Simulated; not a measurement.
**r2SCAN0/cc-pVDZ run of C2H4OSi (SMILES OC#C[SiH3])**

Aim: the energy change on altering one bond length of C2H4OSi at r2SCAN0/cc-pVDZ, from 2 runs. 

The calculation is run with an electronic-structure code.

73 further runs of the same task are left out: 73 set aside as unsound or not needed. Runs told in other sessions of the task aren't counted.

### 1 The system as given

The species is C2H4OSi (8 atoms), meant as a singlet with charge 0. SMILES: `OC#C[SiH3]`. Geometry: relaxed at PBE0-D4/def2-TZVP.

Bond lengths: O1–C2 1.296 Å, C2–C3 1.208 Å, C3–Si4 1.808 Å, O1–H5 0.965 Å, Si4–H6 1.485 Å, Si4–H7 1.485 Å, Si4–H8 1.485 Å. Angles: O1–C2–C3 176.6°, C2–C3–Si4 179.5°, C2–O1–H5 110.6°, C3–Si4–H6 110.5°, C3–Si4–H7 109.4°, C3–Si4–H8 110.4°, H6–Si4–H7 108.9°, H6–Si4–H8 108.8°, H7–Si4–H8 108.9°.

### 2 A single-point energy at r2SCAN0/cc-pVDZ

The input, molecule.yaml:

```yaml
crystal:
  periodic: [false, false, false]
  atoms:
    - symbol: O
      position_ang: [2.579200, 0.927900, 0.488100]
    - symbol: C
      position_ang: [1.380900, 0.489600, 0.263100]
    - symbol: C
      position_ang: [0.263000, 0.053700, 0.119800]
    - symbol: Si
      position_ang: [-1.409600, -0.594800, -0.108400]
    - symbol: H
      position_ang: [2.920800, 1.394400, -0.284700]
    - symbol: H
      position_ang: [-2.349500, 0.046300, 0.846200]
    - symbol: H
      position_ang: [-1.863400, -0.311200, -1.494000]
    - symbol: H
      position_ang: [-1.429300, -2.063000, 0.114200]
basis:
  gaussian: {orbitals: cc-pVDZ}
hamiltonian: {xc: {name: r2SCAN0}}
accuracy: high
output: {orbitals: {seedname: orbitals}}
```

Started as:

```
$ dft run molecule.yaml --threads 1 --pin off --max-ram 2610MiB --events-out events.jsonl --progress --plain --runs-dir runs
```

What it wrote:

```text
Warning: RAYON_NUM_THREADS=1 ignored (pool sized by the plan → 1); use --threads N
Functional definition: r2SCAN0
  name "r2SCAN0"
  parameter a = 0.25
  parameter k0 = 0.174
  parameter k1 = 0.065
  parameter a1 = 4.9479
  exchange = (1 - a)*r2scan_x(k0 = k0, k1 = k1, a1 = a1) + a*exact_x
  correlation = r2scan_c
1782 factors; integrals over basis functions are off by at most 3.8e-9 eV
mean field evaluation 1: about -12054.0755 eV, gradient 3.9e1 eV
mean field evaluation 2: about -12053.1096 eV, gradient 4.2e1 eV
mean field evaluation 4: about -12057.6459 eV, gradient 1.9e0 eV
mean field evaluation 8: about -12057.8485 eV, gradient 2.4e-1 eV
mean field evaluation 16: about -12057.8486 eV, gradient 1.3e-5 eV
mean field -12057.84863140 eV, -443.1177641006 hartree, gradient 1.8e-8 eV, S^2 0.000000; 0 other end points of the search recorded, 0 dependent functions left out
reference -12057.84863201 eV, -443.1177641230 hartree; 19, 19 occupied and 61, 61 virtual orbitals, 1782 factors
Total energy: -12057.84863201 eV, -443.1177641230 hartree
```

It took 12 s on 1 thread of Arm Neoverse V1, shared host; peak memory 0.28 GiB.

### 3 The distorted shape

The input, run.yaml:

```yaml
crystal:
  periodic: [false, false, false]
  atoms:
    - {symbol: O, position_ang: [2.758970, 0.993654, 0.521855]}
    - {symbol: C, position_ang: [1.380900, 0.489600, 0.263100]}
    - {symbol: C, position_ang: [0.263000, 0.053700, 0.119800]}
    - {symbol: Si, position_ang: [-1.409600, -0.594800, -0.108400]}
    - {symbol: H, position_ang: [3.100570, 1.460154, -0.250945]}
    - {symbol: H, position_ang: [-2.349500, 0.046300, 0.846200]}
    - {symbol: H, position_ang: [-1.863400, -0.311200, -1.494000]}
    - {symbol: H, position_ang: [-1.429300, -2.063000, 0.114200]}
basis:
  gaussian:
    orbitals: cc-pVDZ
total_charge: 0
hamiltonian:
  xc: {name: r2SCAN0}
accuracy: high
output: {orbitals: {seedname: orbitals}}
```

Started as:

```
$ dft run run.yaml --threads 1 --pin off --max-ram 2610MiB --events-out events.jsonl --progress --plain --runs-dir runs
```

What it wrote (excerpt; [...] marks lines left out):

```text
Warning: RAYON_NUM_THREADS=1 ignored (pool sized by the plan → 1); use --threads N
[... 8 set-up lines as earlier in the session ...]
1777 factors; integrals over basis functions are off by at most 3.7e-9 eV
mean field evaluation 1: about -12053.7063 eV, gradient 3.8e1 eV
mean field evaluation 2: about -12052.2966 eV, gradient 4.4e1 eV
mean field evaluation 4: about -12056.9407 eV, gradient 1.8e0 eV
mean field evaluation 8: about -12057.1304 eV, gradient 2.8e-1 eV
mean field evaluation 16: about -12057.1306 eV, gradient 1.3e-5 eV
mean field -12057.13057341 eV, -443.0913759561 hartree, gradient 5.4e-9 eV, S^2 0.000000; 0 other end points of the search recorded, 0 dependent functions left out
reference -12057.13057402 eV, -443.0913759784 hartree; 19, 19 occupied and 61, 61 virtual orbitals, 1777 factors
Total energy: -12057.13057402 eV, -443.0913759784 hartree
```

Run time: 11 s. Hardware: 1 thread of Arm Neoverse V1, shared host; peak memory 0.28 GiB.

### 4 What came out

Level: r2SCAN0/cc-pVDZ.

| quantity | value |
| --- | --- |
| first shape: total energy | -443.11776 Eh |
| first shape: HOMO energy | -7.34 eV |
| first shape: LUMO energy | 0.71 eV |
| first shape: HOMO–LUMO gap | 8.05 eV |
| distorted shape: total energy | -443.09138 Eh |
| distorted shape: HOMO energy | -7.87 eV |
| distorted shape: LUMO energy | 0.43 eV |
| distorted shape: HOMO–LUMO gap | 8.30 eV |
| energy change with the O1–C2 bond stretched from 1.296 to 1.490 Å | 0.718 eV |

With the O1–C2 bond stretched from 1.296 to 1.490 Å the energy rises by 0.72 eV (16.6 kcal/mol). The first shape isn't relaxed at this level, so the change isn't measured from a minimum.
